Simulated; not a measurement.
# CH5BOSi: geometry optimisation

Aim: relax CH5BOSi at this level.

Method: RKS PBE0-D4/def2-TZVP; program: unnamed code.

## Step 1: Where the work starts

SMILES `BC=[SiH]O`, 9 atoms, charge 0, spin multiplicity 1.

Atoms are counted from 1 here; the program's logs count them from 0.

Bond lengths: B1–C2 1.507 Å, B1–H5 1.219 Å, B1–H6 1.234 Å, C2–Si3 1.739 Å, C2–H7 1.102 Å, Si3–O4 1.656 Å, Si3–H8 1.494 Å, O4–H9 0.982 Å. Angles: C2–B1–H5 122.9°, C2–B1–H6 120.6°, H5–B1–H6 116.5°, B1–C2–Si3 114.8°, B1–C2–H7 124.4°, Si3–C2–H7 120.8°, C2–Si3–O4 123.2°, C2–Si3–H8 130.9°, O4–Si3–H8 105.9°, Si3–O4–H9 110.9°.

As a file:

```xyz
9
charge 0, multiplicity 1
B    -0.1684    1.1436   -0.8864
C     0.4623   -0.2246   -0.8830
Si    0.2697   -1.1116    0.6005
O    -0.5396   -0.5137    1.9156
H    -0.1251    1.8908   -1.8486
H    -0.7645    1.5626    0.1097
H     1.0087   -0.6613   -1.7348
H     0.7390   -2.4746    0.9922
H    -0.8820    0.3887    1.7347
```

## Step 2: Relaxation

input.yaml reads:

```yaml
crystal:
  periodic: [false, false, false]
  atoms:
    - { symbol: B, position_ang: [-0.168419, 1.143596, -0.886396] }
    - { symbol: C, position_ang: [0.462314, -0.224558, -0.88301] }
    - { symbol: Si, position_ang: [0.269691, -1.111577, 0.600524] }
    - { symbol: O, position_ang: [-0.539594, -0.513653, 1.915578] }
    - { symbol: H, position_ang: [-0.125097, 1.890786, -1.84857] }
    - { symbol: H, position_ang: [-0.764534, 1.562563, 0.109729] }
    - { symbol: H, position_ang: [1.008662, -0.661261, -1.734793] }
    - { symbol: H, position_ang: [0.738966, -2.474564, 0.992232] }
    - { symbol: H, position_ang: [-0.881979, 0.388668, 1.734706] }
basis:
  gaussian: { orbitals: def2-TZVP }
hamiltonian:
  xc: pbe0
  dispersion: d4
output:
  forces: true
relax:
  f_tol: 0.003
  max_steps: 120
```

Command:

```sh
$ dft run input.yaml --threads 1 --pin off --max-ram 2560MiB --backend cpu --events-out ev --progress --plain --runs-dir out
```

Log:

```text
Warning: RAYON_NUM_THREADS=1 ignored (pool sized by the plan → 1); use --threads N
The last accepted step is kept in <dir> (removed where the run ends without a failure and the disk answers)
Engine: dft, x86_64-unknown-linux-gnu
Functional definition: PBE0
  parameter a = 0.25
  parameter kappa = 0.804
  parameter beta = 0.06672455060314922
  exchange = (1 - a)*pbe_x(kappa = kappa, mu = beta*pi^2/3) + a*exact_x
  correlation = pbe_c(beta = beta)
988 factors; their error is unknown
mean field evaluation 1: about -11701.9512 eV, gradient 7.1e1 eV
mean field evaluation 2: about -11681.2736 eV, gradient 1.1e2 eV
mean field evaluation 4: about -11712.7389 eV, gradient 1.1e1 eV
mean field evaluation 8: about -11712.9950 eV, gradient 1.5e-1 eV
mean field evaluation 16: about -11713.0284 eV, gradient 7.9e-5 eV
mean field -11713.02839670 eV, -430.4458542029 hartree, gradient 9.2e-6 eV, S^2 0.000000; 0 other end points of the search recorded, 0 dependent functions left out
the calculation of the forces begins
reference -11713.02842870 eV, -430.4458553790 hartree; 19, 19 occupied and 141, 141 virtual orbitals, 988 factors
relax step   1: F+E_penalty+E_count = -11713.17656816 eV  Δ(F+E_penalty+E_count) = +0.000e0 eV  max|allowed force component| = 1.038e0 eV/Å  Δτ_max = 0.0000 Å  (28 SCF iters, accepted)
these checks for a lower state are left out or cut short: starts, cluster_reference, orbital_swaps, neighbouring_geometries, increment
988 factors; their error is unknown
mean field -11713.07438413 eV, -430.4475442100 hartree, gradient 1.9e-5 eV, S^2 0.000000; 0 other end points of the search recorded, 0 dependent functions left out
the calculation of the forces begins
reference -11713.07441603 eV, -430.4475453822 hartree; 19, 19 occupied and 141, 141 virtual orbitals, 988 factors
relax step   2: F+E_penalty+E_count = -11713.22302839 eV  Δ(F+E_penalty+E_count) = -4.646e-2 eV  max|allowed force component| = 6.186e-1 eV/Å  Δτ_max = 0.0267 Å  (31 SCF iters, accepted)
these checks for a lower state are left out or cut short: starts, cluster_reference, orbital_swaps, neighbouring_geometries, increment
988 factors; their error is unknown
mean field evaluation 32: about -11713.0852 eV, gradient 1.9e-5 eV
mean field -11713.08518245 eV, -430.4479410407 hartree, gradient 1.9e-5 eV, S^2 0.000000; 0 other end points of the search recorded, 0 dependent functions left out
the calculation of the forces begins
reference -11713.08521431 eV, -430.4479422116 hartree; 19, 19 occupied and 141, 141 virtual orbitals, 988 factors
relax step   3: F+E_penalty+E_count = -11713.23419812 eV  Δ(F+E_penalty+E_count) = -1.117e-2 eV  max|allowed force component| = 9.511e-2 eV/Å  Δτ_max = 0.0157 Å  (32 SCF iters, accepted)
these checks for a lower state are left out or cut short: starts, cluster_reference, orbital_swaps, neighbouring_geometries, increment
988 factors; their error is unknown
mean field -11713.08456215 eV, -430.4479182452 hartree, gradient 1.8e-5 eV, S^2 0.000000; 0 other end points of the search recorded, 0 dependent functions left out
the calculation of the forces begins
reference -11713.08459405 eV, -430.4479194176 hartree; 19, 19 occupied and 141, 141 virtual orbitals, 988 factors
relax step   4: F+E_penalty+E_count = -11713.23361307 eV  Δ(F+E_penalty+E_count) = +5.851e-4 eV  max|allowed force component| = 1.577e-1 eV/Å  Δτ_max = 0.0330 Å  (31 SCF iters, rejected (line search))
these checks for a lower state are left out or cut short: starts, cluster_reference, orbital_swaps, neighbouring_geometries, increment
988 factors; their error is unknown
mean field -11713.08635177 eV, -430.4479840125 hartree, gradient 1.9e-5 eV, S^2 0.000000; 0 other end points of the search recorded, 0 dependent functions left out
the calculation of the forces begins
reference -11713.08638367 eV, -430.4479851847 hartree; 19, 19 occupied and 141, 141 virtual orbitals, 988 factors
relax step   5: F+E_penalty+E_count = -11713.23532551 eV  Δ(F+E_penalty+E_count) = -1.127e-3 eV  max|allowed force component| = 4.114e-2 eV/Å  Δτ_max = 0.0160 Å  (32 SCF iters, accepted)
these checks for a lower state are left out or cut short: starts, cluster_reference, orbital_swaps, neighbouring_geometries, increment
988 factors; their error is unknown
mean field -11713.08685688 eV, -430.4480025748 hartree, gradient 1.9e-5 eV, S^2 0.000000; 0 other end points of the search recorded, 0 dependent functions left out
the calculation of the forces begins
reference -11713.08688882 eV, -430.4480037488 hartree; 19, 19 occupied and 141, 141 virtual orbitals, 988 factors
relax step   6: F+E_penalty+E_count = -11713.23564119 eV  Δ(F+E_penalty+E_count) = -3.157e-4 eV  max|allowed force component| = 6.107e-2 eV/Å  Δτ_max = 0.0323 Å  (31 SCF iters, accepted)
these checks for a lower state are left out or cut short: starts, cluster_reference, orbital_swaps, neighbouring_geometries, increment
988 factors; their error is unknown
mean field -11713.08725417 eV, -430.4480171750 hartree, gradient 1.9e-5 eV, S^2 0.000000; 0 other end points of the search recorded, 0 dependent functions left out
the calculation of the forces begins
reference -11713.08728611 eV, -430.4480183487 hartree; 19, 19 occupied and 141, 141 virtual orbitals, 988 factors
relax step   7: F+E_penalty+E_count = -11713.23604928 eV  Δ(F+E_penalty+E_count) = -4.081e-4 eV  max|allowed force component| = 6.252e-3 eV/Å  Δτ_max = 0.0066 Å  (32 SCF iters, accepted)
these checks for a lower state are left out or cut short: starts, cluster_reference, orbital_swaps, neighbouring_geometries, increment
988 factors; their error is unknown
mean field evaluation 64: about -11713.0873 eV, gradient 9.0e-5 eV
mean field -11713.08728741 eV, -430.4480183966 hartree, gradient 1.9e-5 eV, S^2 0.000000; 0 other end points of the search recorded, 0 dependent functions left out
the calculation of the forces begins
reference -11713.08731935 eV, -430.4480195705 hartree; 19, 19 occupied and 141, 141 virtual orbitals, 988 factors
relax step   8: F+E_penalty+E_count = -11713.23606302 eV  Δ(F+E_penalty+E_count) = -1.375e-5 eV  max|allowed force component| = 3.084e-3 eV/Å  Δτ_max = 0.0035 Å  (33 SCF iters, accepted)
these checks for a lower state are left out or cut short: starts, cluster_reference, orbital_swaps, neighbouring_geometries, increment
988 factors; their error is unknown
mean field -11713.08729528 eV, -430.4480186860 hartree, gradient 1.6e-5 eV, S^2 0.000000; 0 other end points of the search recorded, 0 dependent functions left out
the calculation of the forces begins
reference -11713.08732723 eV, -430.4480198599 hartree; 19, 19 occupied and 141, 141 virtual orbitals, 988 factors
relax step   9: F+E_penalty+E_count = -11713.23606456 eV  Δ(F+E_penalty+E_count) = -1.533e-6 eV  max|allowed force component| = 1.277e-3 eV/Å  Δτ_max = 0.0008 Å  (22 SCF iters, accepted)
988 factors; their error is unknown
mean field -11713.08729528 eV, -430.4480186860 hartree, gradient 1.5e-5 eV, S^2 0.000000; 1 other end points of the search recorded, 0 dependent functions left out
the calculation of the forces begins
reference -11713.08732723 eV, -430.4480198599 hartree; 19, 19 occupied and 141, 141 virtual orbitals, 988 factors
Total energy: -11713.23609650 eV, -430.4534870298 hartree
Atom 0 at    -0.164335     1.140664    -0.893321 Å, force    -0.000400    -0.000063     0.001277 eV/Å
Atom 1 at     0.453058    -0.219876    -0.867398 Å, force    -0.000288     0.000880    -0.000502 eV/Å
Atom 2 at     0.259989    -1.088653     0.598028 Å, force     0.000119     0.000545     0.000583 eV/Å
Atom 3 at    -0.525800    -0.526106     1.897111 Å, force    -0.000329    -0.000178    -0.000279 eV/Å
Atom 4 at    -0.109614     1.861065    -1.849844 Å, force     0.000343     0.000011    -0.000395 eV/Å
Atom 5 at    -0.753471     1.567556     0.075414 Å, force    -0.000510     0.000442     0.000033 eV/Å
Atom 6 at     0.992495    -0.656670    -1.701531 Å, force     0.000633    -0.001252    -0.000806 eV/Å
Atom 7 at     0.736372    -2.438616     0.959147 Å, force     0.000188    -0.000436    -0.000049 eV/Å
Atom 8 at    -0.888684     0.360634     1.782393 Å, force     0.000244     0.000050     0.000138 eV/Å
Dipole moment:     0.047240    -0.335927     0.265619 e Å
```

Wall time 2.4 min (1 thread of Intel Xeon at 2.50GHz (Skylake/Cascade Lake), shared host); peak memory 0.31 GiB.

Step by step:

```csv
step,energy from step 1 (eV),largest force component (eV/Å)
1,0.0000,1.0376
2,-0.0465,0.6186
3,-0.0576,0.0951
4,-0.0570,0.1577
5,-0.0588,0.0411
6,-0.0591,0.0611
7,-0.0595,0.0063
8,-0.0595,0.0031
9,-0.0595,0.0013
```

Close pairs (by a distance rule), those that changed most:

```csv
bond,before (Å),after (Å),change (Å)
Si3–O4,1.656,1.619,-0.037
C2–Si3,1.739,1.715,-0.025
B1–H6,1.234,1.212,-0.023
B1–H5,1.219,1.199,-0.020
Si3–H8,1.494,1.476,-0.017
C2–H7,1.102,1.085,-0.017
O4–H9,0.982,0.965,-0.017
B1–C2,1.507,1.494,-0.012
```

## Step 3: Results

| quantity | value |
| --- | --- |
| energy gained | 0.0595 eV |
| root mean square move | 0.035 Å |
| dipole moment | 2.07 D |

Bond lengths: B1–C2 1.494 Å, B1–H5 1.199 Å, B1–H6 1.212 Å, C2–Si3 1.715 Å, C2–H7 1.085 Å, Si3–O4 1.619 Å, Si3–H8 1.476 Å, O4–H9 0.965 Å. Angles: C2–B1–H5 122.8°, C2–B1–H6 120.5°, H5–B1–H6 116.6°, B1–C2–Si3 115.4°, B1–C2–H7 124.0°, Si3–C2–H7 120.6°, C2–Si3–O4 124.4°, C2–Si3–H8 129.5°, O4–Si3–H8 106.1°, Si3–O4–H9 114.0°. No frequencies were computed here.
